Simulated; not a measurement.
**GeH4SeS: geometry optimisation**

The task: find the minimum of GeH4SeS nearest to the start.

Program: an electronic-structure code. Level of theory: RKS PBE-D4/def2-SVP. These are calculated values, not measurements.

## (1) The system as given

SMILES `[SH][GeH2][SeH]`, 7 atoms, charge 0, spin multiplicity 1.

Atoms are counted from 1 here; the program's logs count them from 0.

Bond lengths: S1–Ge2 2.244 Å, S1–H4 1.363 Å, Ge2–Se3 2.384 Å, Ge2–H5 1.549 Å, Ge2–H6 1.552 Å, Se3–H7 1.486 Å. Angles: Ge2–S1–H4 93.8°, S1–Ge2–Se3 111.2°, S1–Ge2–H5 103.5°, S1–Ge2–H6 112.3°, Se3–Ge2–H5 110.8°, Se3–Ge2–H6 107.4°, H5–Ge2–H6 111.7°, Ge2–Se3–H7 91.4°.

Coordinates:

```xyz
7

S    -1.8472    0.4109   -1.0429
Ge    0.1323    0.5933   -0.0013
Se    1.5248   -1.2861   -0.4624
H    -2.1429   -0.7883   -0.4668
H     0.7389    1.8863   -0.6001
H    -0.0203    0.6919    1.5405
H     1.6757   -1.5760    0.9874
```

## (2) Relaxation

input.yaml

```yaml
crystal:
  periodic: [false, false, false]
  atoms:
    - { symbol: S, position_ang: [-1.847194, 0.410945, -1.042932] }
    - { symbol: Ge, position_ang: [0.132297, 0.593307, -0.001278] }
    - { symbol: Se, position_ang: [1.524789, -1.286078, -0.462359] }
    - { symbol: H, position_ang: [-2.142857, -0.788333, -0.466849] }
    - { symbol: H, position_ang: [0.738901, 1.886272, -0.600124] }
    - { symbol: H, position_ang: [-0.020304, 0.691935, 1.540486] }
    - { symbol: H, position_ang: [1.675669, -1.576048, 0.987357] }
basis:
  gaussian: { orbitals: def2-SVP }
hamiltonian:
  xc: pbe
  dispersion: d4
output:
  forces: true
relax:
  f_tol: 0.003
  max_steps: 120
```

Command:

```
$ dft run input.yaml --threads 1 --pin off --max-ram 2560MiB --backend cpu --events-out ev --progress --plain --runs-dir out
```

Standard output, cut to the lines that bear on the results:

```text
Warning: RAYON_NUM_THREADS=1 ignored (pool sized by the plan → 1); use --threads N
[...]
Functional definition: PBE
[...]
1134 factors; their error is unknown
[...]
mean field -132727.91860202 eV, -4877.6610424097 hartree, gradient 3.6e-5 eV, S^2 0.000000; 0 other end points of the search recorded, 0 dependent functions left out
[...]
reference -132727.91863319 eV, -4877.6610435551 hartree; 43, 43 occupied and 59, 59 virtual orbitals, 1134 factors
relax step   1: F+E_penalty+E_count = -132728.09546038 eV  Δ(F+E_penalty+E_count) = +0.000e0 eV  max|allowed force component| = 2.986e-2 eV/Å  Δτ_max = 0.0000 Å  (26 SCF iters, accepted)
[...]
relax step   7: F+E_penalty+E_count = -132728.09627027 eV  Δ(F+E_penalty+E_count) = -2.436e-4 eV  max|allowed force component| = 6.100e-2 eV/Å  Δτ_max = 0.0129 Å  (24 SCF iters, accepted)
[...]
relax step  13: F+E_penalty+E_count = -132728.10144537 eV  Δ(F+E_penalty+E_count) = -1.773e-3 eV  max|allowed force component| = 2.684e-2 eV/Å  Δτ_max = 0.0750 Å  (25 SCF iters, accepted)
[...]
relax step  19: F+E_penalty+E_count = -132728.09605357 eV  Δ(F+E_penalty+E_count) = +8.736e-3 eV  max|allowed force component| = 3.371e-1 eV/Å  Δτ_max = 0.1596 Å  (28 SCF iters, rejected (line search))
[...]
relax step  23: F+E_penalty+E_count = -132728.10515979 eV  Δ(F+E_penalty+E_count) = -1.762e-5 eV  max|allowed force component| = 1.442e-3 eV/Å  Δτ_max = 0.0048 Å  (25 SCF iters, accepted)
[...]
relax step  24: F+E_penalty+E_count = -132728.10516444 eV  Δ(F+E_penalty+E_count) = -4.651e-6 eV  max|allowed force component| = 1.509e-3 eV/Å  Δτ_max = 0.0060 Å  (25 SCF iters, accepted)
1134 factors; their error is unknown
[...]
mean field -132727.92980422 eV, -4877.6614540829 hartree, gradient 3.8e-5 eV, S^2 0.000000; 1 other end points of the search recorded, 0 dependent functions left out
[...]
reference -132727.92983497 eV, -4877.6614552131 hartree; 43, 43 occupied and 59, 59 virtual orbitals, 1134 factors
Total energy: -132728.10519519 eV, -4877.6678995824 hartree
Atom 0 at    -1.773749     0.250336    -1.052974 Å, force    -0.000634     0.000308     0.000881 eV/Å
Atom 1 at     0.177569     0.640048    -0.005488 Å, force     0.000616     0.000772    -0.001425 eV/Å
Atom 2 at     1.845421    -1.026199    -0.328703 Å, force     0.001509     0.000147    -0.000420 eV/Å
Atom 3 at    -2.114555    -0.783169    -0.232949 Å, force    -0.000603    -0.000371    -0.000052 eV/Å
Atom 4 at     0.725552     1.921982    -0.674806 Å, force     0.000241     0.000455     0.000071 eV/Å
Atom 5 at    -0.063382     0.817350     1.516866 Å, force    -0.000738    -0.000328     0.000020 eV/Å
Atom 6 at     1.264446    -1.888348     0.732355 Å, force    -0.000390    -0.000982     0.000925 eV/Å
Dipole moment:    -0.047004    -0.069217     0.298221 e Å
```

Run time: 75 s. Hardware: 1 thread of Arm Neoverse V1, shared host; peak memory 0.14 GiB.

Energy and force along the way: (the energy doesn't fall at every step)

| step | energy from step 1 (eV) | largest force component (eV/Å) |
| --- | --- | --- |
| 1 | 0.0000 | 0.0299 |
| 2 | 0.0000 | 0.0115 |
| 3 | -0.0001 | 0.0073 |
| 4 | -0.0002 | 0.0078 |
| 5 | -0.0003 | 0.0166 |
| 6 | -0.0006 | 0.0990 |
| 7 | -0.0008 | 0.0610 |
| 8 | -0.0007 | 0.1274 |
| 9 | -0.0014 | 0.0147 |
| 10 | -0.0023 | 0.1763 |
| 11 | -0.0010 | 0.3008 |
| 12 | -0.0042 | 0.0644 |
| 13 | -0.0060 | 0.0268 |
| 14 | -0.0052 | 0.2807 |
| 15 | -0.0063 | 0.0319 |
| 16 | -0.0073 | 0.0850 |
| 17 | -0.0091 | 0.0155 |
| 18 | -0.0093 | 0.0393 |
| 19 | -0.0006 | 0.3371 |
| 20 | -0.0096 | 0.0060 |
| 21 | -0.0097 | 0.0242 |
| 22 | -0.0097 | 0.0131 |
| 23 | -0.0097 | 0.0014 |
| 24 | -0.0097 | 0.0015 |

Bond lengths before and after, largest changes first:

| bond | before (Å) | after (Å) | change (Å) |
| --- | --- | --- | --- |
| S1–Ge2 | 2.244 | 2.249 | +0.004 |
| Ge2–Se3 | 2.384 | 2.380 | -0.004 |
| Ge2–H5 | 1.549 | 1.546 | -0.002 |
| Ge2–H6 | 1.552 | 1.551 | -0.001 |
| Se3–H7 | 1.486 | 1.485 | -0.001 |
| S1–H4 | 1.363 | 1.363 | -0.000 |

## (3) Summary of results

```
             quantity      value
        energy gained  0.0097 eV
root mean square move    0.301 Å
        dipole moment     1.49 D
```

What this shows: Bond lengths: S1–Ge2 2.249 Å, S1–H4 1.363 Å, Ge2–Se3 2.380 Å, Ge2–H5 1.546 Å, Ge2–H6 1.551 Å, Se3–H7 1.485 Å. Angles: Ge2–S1–H4 93.9°, S1–Ge2–Se3 115.1°, S1–Ge2–H5 104.4°, S1–Ge2–H6 110.0°, Se3–Ge2–H5 105.9°, Se3–Ge2–H6 108.8°, H5–Ge2–H6 112.6°, Ge2–Se3–H7 92.0°. No frequencies were computed here.
